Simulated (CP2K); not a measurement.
# CH4ClIOZr (SMILES [CH3][Zr]([OH])([Cl])[I]) at GFN2-xTB

What is the vertical ionisation energy of CH4ClIOZr at GFN2-xTB? Input form: an ASE script.

The calculation is run with CP2K 2026.2.

7 further runs of the same task are left out: 4 that didn't finish, 3 set aside as unsound or not needed.

## 1. The molecule

The species is CH4ClIOZr (9 atoms), meant as a singlet with charge 0. SMILES: `[CH3][Zr]([OH])([Cl])[I]`. The coordinates come from a PBE0-D4/def2-TZVP relaxation. This is one conformer, not always the lowest.

Bond lengths: C1–Zr2 2.189 Å, Zr2–O3 1.887 Å, Zr2–Cl4 2.346 Å, Zr2–I5 2.727 Å, C1–H6 1.096 Å, C1–H7 1.096 Å, C1–H8 1.096 Å, O3–H9 0.954 Å. Some angles: C1–Zr2–O3 104.5°, C1–Zr2–Cl4 106.1°, C1–Zr2–I5 106.7°, O3–Zr2–Cl4 112.4°, O3–Zr2–I5 112.4°, Cl4–Zr2–I5 113.9°, Zr2–C1–H6 110.0°, Zr2–C1–H7 111.0°, Zr2–C1–H8 110.8°, Zr2–O3–H9 168.9°.

## 2. Energy and gradient at GFN2-xTB

Contents of job.py:

```python
import numpy as np
from ase import Atoms
from ase.calculators.cp2k import CP2K

atoms = Atoms(['C', 'Zr', 'O', 'Cl', 'I', 'H', 'H', 'H', 'H'],
              positions=[(-0.885700, -0.333700, 1.056100),
                         (0.214300, 0.052700, -0.796800),
                         (1.939100, 0.561400, -0.226400),
                         (0.226000, -1.971800, -1.981400),
                         (-1.095100, 2.074100, -2.075800),
                         (-1.914900, -0.632300, 0.825400),
                         (-0.414500, -1.137200, 1.633100),
                         (-0.919300, 0.564100, 1.683200),
                         (2.850200, 0.822700, -0.117500)])
atoms.set_cell([20.8, 20.0, 19.8])
atoms.center()
cp2k_input = """
&FORCE_EVAL
    METHOD QUICKSTEP
    &DFT
        CHARGE 0
        MULTIPLICITY 1
        &QS
            METHOD XTB
            EPS_DEFAULT 1.0E-10
            &XTB
                GFN_TYPE TBLITE
                &TBLITE
                    METHOD GFN2
                &END TBLITE
                CHECK_ATOMIC_CHARGES F
            &END XTB
        &END QS
        &POISSON
            PERIODIC NONE
            POISSON_SOLVER ANALYTIC
        &END POISSON
        &SCF
            SCF_GUESS ATOMIC
            EPS_SCF 1.0E-06
            MAX_SCF 150
            ADDED_MOS 2
            &DIAGONALIZATION
                ALGORITHM STANDARD
            &END DIAGONALIZATION
            &MIXING
                METHOD DIRECT_P_MIXING
                ALPHA 0.4
            &END MIXING
            &SMEAR ON
                METHOD FERMI_DIRAC
                ELECTRONIC_TEMPERATURE [K] 300
            &END SMEAR
        &END SCF
        &PRINT
            &MOMENTS
                PERIODIC F
                REFERENCE COM
                MAX_MOMENT 1
            &END MOMENTS
            &MO ON
                ENERGIES T
                OCCUPATION_NUMBERS T
                NDIGITS 6
                &EACH
                    QS_SCF 0
                &END EACH
                ADD_LAST NUMERIC
            &END MO
            &HIRSHFELD OFF
            &END HIRSHFELD
        &END PRINT
    &END DFT
    &SUBSYS
    &END SUBSYS
&END FORCE_EVAL
"""
calc = CP2K(command="cp2k.psmp -s", label="calc", inp=cp2k_input, basis_set=None, basis_set_file=None, potential_file=None, pseudo_potential=None, xc=None, cutoff=None, max_scf=None, charge=None, uks=False,
            force_eval_method=None, print_level="LOW", poisson_solver=None, stress_tensor=False)
atoms.calc = calc
print("E / eV:", round(atoms.get_potential_energy(), 6))
forces = atoms.get_forces()
print(np.array2string(forces, precision=5, suppress_small=True))
print("largest force / (eV/A): %.4f" % np.linalg.norm(forces, axis=1).max())
```

Launch:

```sh
OMP_NUM_THREADS=1 python job.py
```

The log of the run:

```text
E / eV: -497.731404
[[ 0.15012 -0.02081 -0.01923]
 [ 1.46811 -1.09696 -0.01708]
 [-0.99639 -0.12371 -0.37308]
 [-0.11062  0.67132  0.34425]
 [-0.43101  0.58101 -0.38562]
 [-0.4698  -0.13312 -0.12189]
 [ 0.09894 -0.24378  0.21333]
 [-0.03381  0.32729  0.25258]
 [ 0.32446  0.03876  0.10673]]
largest force / (eV/A): 1.8327
```

calc.out:

```text
CP2K| version string:                                       CP2K version 2026.2
 CP2K| Input file name                                                  calc.inp

 GLOBAL| Basis set file name                                           BASIS_SET
 GLOBAL| Potential file name                                           POTENTIAL
 GLOBAL| Coordinate file name                                      __STD_INPUT__
 GLOBAL| Method name                                                        CP2K
 GLOBAL| Project name                                                       calc
 GLOBAL| Run type                                                   ENERGY_FORCE
 GLOBAL| FFT library                                                       FFTW3
 GLOBAL| Diagonalization library                                       ScaLAPACK
 GLOBAL| Global print level                                                  LOW
 GLOBAL| Total number of message passing processes                             1
 GLOBAL| Number of threads for this process                                    1
 GLOBAL| CPU model name                          AMD EPYC 7R43 64-Core Processor

 GENERATE|  Preliminary Number of Bonds generated:                             0
 GENERATE|  Achieved consistency in connectivity generation.

 *** WARNING in qs_kind_types.F:2330 :: Information provided in the input ***
[... 8 lines left out ...]
 *** WARNING in qs_kind_types.F:2330 :: Information provided in the input ***
[... 65 lines left out ...]
  Step     Update method      Time    Convergence         Total energy    Change
[... 33 lines left out ...]
  Repulsive potential energy:                                   0.11144032455191
[... 2 lines left out ...]
  Non-self consistent dispersion energy:                        0.00002294994831
[... 4 lines left out ...]
  Total energy:                                               -18.29129332719481
[... 3 lines left out ...]
 TB_DIPOLE| Ref. Point [Bohr]      18.16453007      20.14170949      16.47748311
[... 2 lines left out ...]
 TB_DIPOLE| Derivative [a.u.]       0.00000000       0.00000000       0.00000000
[... 39 lines left out ...]
 -------------------------------------------------------------------------------
```

Run time: 2.1 s. Hardware: 1 thread of AMD EPYC 7R43 (Zen 3), shared host; peak memory 0.18 GiB.

## 3. The doublet cation, same level

Contents of job.py:

```python
import numpy as np
from ase import Atoms
from ase.calculators.cp2k import CP2K

atoms = Atoms(['C', 'Zr', 'O', 'Cl', 'I', 'H', 'H', 'H', 'H'],
              positions=[(-0.885700, -0.333700, 1.056100),
                         (0.214300, 0.052700, -0.796800),
                         (1.939100, 0.561400, -0.226400),
                         (0.226000, -1.971800, -1.981400),
                         (-1.095100, 2.074100, -2.075800),
                         (-1.914900, -0.632300, 0.825400),
                         (-0.414500, -1.137200, 1.633100),
                         (-0.919300, 0.564100, 1.683200),
                         (2.850200, 0.822700, -0.117500)])
atoms.set_cell([20.8, 20.0, 19.8])
atoms.center()
template = """
&FORCE_EVAL
 METHOD QUICKSTEP
 &DFT
  CHARGE 1
  MULTIPLICITY 2
  UKS T
  &QS
   METHOD XTB
   EPS_DEFAULT 1.0E-10
   &XTB
    GFN_TYPE TBLITE
    &TBLITE
     METHOD GFN2
    &END TBLITE
    CHECK_ATOMIC_CHARGES F
   &END XTB
  &END QS
  &POISSON
   PERIODIC NONE
   POISSON_SOLVER ANALYTIC
  &END POISSON
  &SCF
   SCF_GUESS ATOMIC
   EPS_SCF 1.0E-06
   MAX_SCF 150
   ADDED_MOS 4
   &DIAGONALIZATION
    ALGORITHM STANDARD
   &END DIAGONALIZATION
   &MIXING
    METHOD DIRECT_P_MIXING
    ALPHA 0.4
   &END MIXING
   &SMEAR ON
    METHOD FERMI_DIRAC
    ELECTRONIC_TEMPERATURE [K] 300
   &END SMEAR
  &END SCF
  &PRINT
   &MOMENTS
    PERIODIC F
    REFERENCE COM
    MAX_MOMENT 1
   &END MOMENTS
   &MO ON
    ENERGIES T
    OCCUPATION_NUMBERS T
    NDIGITS 6
    &EACH
     QS_SCF 0
    &END EACH
    ADD_LAST NUMERIC
   &END MO
   &HIRSHFELD OFF
   &END HIRSHFELD
  &END PRINT
 &END DFT
 &SUBSYS
 &END SUBSYS
&END FORCE_EVAL
"""
cp2k = CP2K(command="cp2k.psmp -s", label="job", inp=template, basis_set=None, basis_set_file=None, potential_file=None, pseudo_potential=None, xc=None, cutoff=None, max_scf=None, charge=None, uks=False,
            force_eval_method=None, print_level="LOW", poisson_solver=None, stress_tensor=False)
atoms.calc = cp2k
print("E / eV:", round(atoms.get_potential_energy(), 6))
forces = atoms.get_forces()
print(np.array2string(forces, precision=5, suppress_small=True))
print("largest force / (eV/A): %.4f" % np.linalg.norm(forces, axis=1).max())
```

Launch:

```sh
OMP_NUM_THREADS=1 python job.py
```

The log of the run:

```text
E / eV: -483.335126
[[-0.79389 -0.35127  1.33984]
 [ 2.3423  -0.61804 -0.72754]
 [-1.66792 -0.36903 -0.55467]
 [-0.0907   0.61829  0.35626]
 [-0.38194  0.53196 -0.35731]
 [-0.45171 -0.11964 -0.35365]
 [ 0.37157 -0.32433  0.04555]
 [ 0.12832  0.52094  0.10543]
 [ 0.54395  0.11112  0.1461 ]]
largest force / (eV/A): 2.5294
```

job.out:

```text
CP2K| version string:                                       CP2K version 2026.2
 CP2K| Input file name                                                   job.inp

 GLOBAL| Basis set file name                                           BASIS_SET
 GLOBAL| Potential file name                                           POTENTIAL
 GLOBAL| Coordinate file name                                      __STD_INPUT__
 GLOBAL| Method name                                                        CP2K
 GLOBAL| Project name                                                        job
 GLOBAL| Run type                                                   ENERGY_FORCE
 GLOBAL| FFT library                                                       FFTW3
 GLOBAL| Diagonalization library                                       ScaLAPACK
 GLOBAL| Global print level                                                  LOW
 GLOBAL| Total number of message passing processes                             1
 GLOBAL| Number of threads for this process                                    1
 GLOBAL| CPU model name                          AMD EPYC 7R43 64-Core Processor

 GENERATE|  Preliminary Number of Bonds generated:                             0
 GENERATE|  Achieved consistency in connectivity generation.

 *** WARNING in qs_kind_types.F:2330 :: Information provided in the input ***
[... 8 lines left out ...]
 *** WARNING in qs_kind_types.F:2330 :: Information provided in the input ***
[... 73 lines left out ...]
  Step     Update method      Time    Convergence         Total energy    Change
[... 94 lines left out ...]
  Repulsive potential energy:                                   0.11144032455191
[... 2 lines left out ...]
  Non-self consistent dispersion energy:                        0.00002294994831
[... 4 lines left out ...]
  Total energy:                                               -17.76223983372316
[... 3 lines left out ...]
 TB_DIPOLE| Ref. Point [Bohr]      18.16453007      20.14170949      16.47748311
[... 2 lines left out ...]
 TB_DIPOLE| Derivative [a.u.]       0.00000000       0.00000000       0.00000000
[... 49 lines left out ...]
 -------------------------------------------------------------------------------
```

It took 2.7 s on 1 thread of AMD EPYC 7R43 (Zen 3), shared host; peak memory 0.18 GiB.

## 4. Summary of results

Level: GFN2-xTB.

| quantity | value |
| --- | --- |
| singlet CH4ClIOZr: total energy | -18.29129 Eh |
| singlet CH4ClIOZr: dipole moment (from atomic charges alone) | 3.50 D |
| singlet CH4ClIOZr: HOMO energy | -11.22 eV |
| singlet CH4ClIOZr: LUMO energy | -8.78 eV |
| singlet CH4ClIOZr: HOMO–LUMO gap | 2.43 eV |
| doublet cation: total energy | -17.76224 Eh |
| doublet cation: HOMO energy (highest over α and β) | -16.64 eV |
| doublet cation: LUMO energy (lowest over α and β) | -16.51 eV |
| vertical ionisation energy (to the doublet cation) | 14.396 eV |

What this shows: The vertical ionisation energy comes to 14.40 eV (332 kcal/mol). xTB total energies overstate such differences by several eV unless an empirical shift is taken off; none is applied here. The dipole (singlet CH4ClIOZr) comes from point charges on the atoms alone, without atomic dipoles, so it is partial.
